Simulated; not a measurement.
# Ta2CF2: the cost of one run

Computed with an electronic-structure code (DFT PBE+D3(BJ), scalar-relativistic, plane waves, PAW, unless a step's input says otherwise).

### 1 Starting point

It takes space group P-3m1 (No. 164, trigonal). The conventional cell has a = 3.252 Å, b = 3.252 Å, c = 22.652 Å, α = 90.00°, β = 90.00°, γ = 120.00°. Ta (site symmetry 3m) has 3 F at 2.13 Å and 3 C at 2.29 Å as nearest neighbours. C (site symmetry -3m) is surrounded by 6 Ta at 2.29 Å. F (site symmetry 3m) is surrounded by 3 Ta at 2.13 Å.

As a file:

```cif
data_structure
_symmetry_space_group_name_H-M 'P-3m1'
_symmetry_Int_Tables_number 164
_cell_length_a 3.2518
_cell_length_b 3.2518
_cell_length_c 22.6515
_cell_angle_alpha 90.000
_cell_angle_beta 90.000
_cell_angle_gamma 120.000
_cell_volume 207.43
loop_
_atom_site_label
_atom_site_type_symbol
_atom_site_symmetry_multiplicity
_atom_site_Wyckoff_symbol
_atom_site_fract_x
_atom_site_fract_y
_atom_site_fract_z
_atom_site_occupancy
Ta1 Ta 2 d 0.33333 0.66667 0.55789 1
C1 C 1 b 0.00000 0.00000 0.50000 1
F1 F 2 d 0.66667 0.33333 0.60268 1
```

Free-standing sheet.

### 2 Relaxing the sheet and its cell in the plane

input.yaml

```yaml
crystal:
  lattice:
    - [3.2518, 0.0, 0.0]
    - [-1.6259, 2.81614141, 0.0]
    - [0.0, 0.0, 22.6515028621]
  atoms:
    - { symbol: Ta, position: [0.33333333, 0.66666667, 0.5578878098] }
    - { symbol: Ta, position: [0.66666667, 0.33333333, 0.4421121902] }
    - { symbol: C, position: [0.0, 0.0, 0.5] }
    - { symbol: F, position: [0.66666667, 0.33333333, 0.6026753697] }
    - { symbol: F, position: [0.33333333, 0.66666667, 0.3973246303] }
basis:
  ecutwfc: 420
  fft_grid_basis: typed
kpoints:
  mp_grid: { grid: [12, 12, 1] }
hamiltonian:
  xc: pbe
  dispersion: d3bj
scf:
  occupations: { method: gaussian, width: 0.05 }
output:
  forces: true
  eigenvalues: true
  stress: true
efield:
  axis: 3
  dipole_correction: true
  ramp_width: 0.04
relax:
  adjacent_minimum: "off"
  f_tol: 0.02
  max_steps: 60
  cell: { fix: [c, alpha, beta], stress_tol: 0.05 }
```

Run with:

```bash
$ dft run input.yaml --threads 1 --pin off --max-ram 2211MiB --backend cpu --events-out ev --progress --plain --runs-dir out
```

Q: Estimate wall time and peak memory on 1 thread of Arm Neoverse V1, shared host.

About 1.8 min, with a peak of 0.43 GiB.
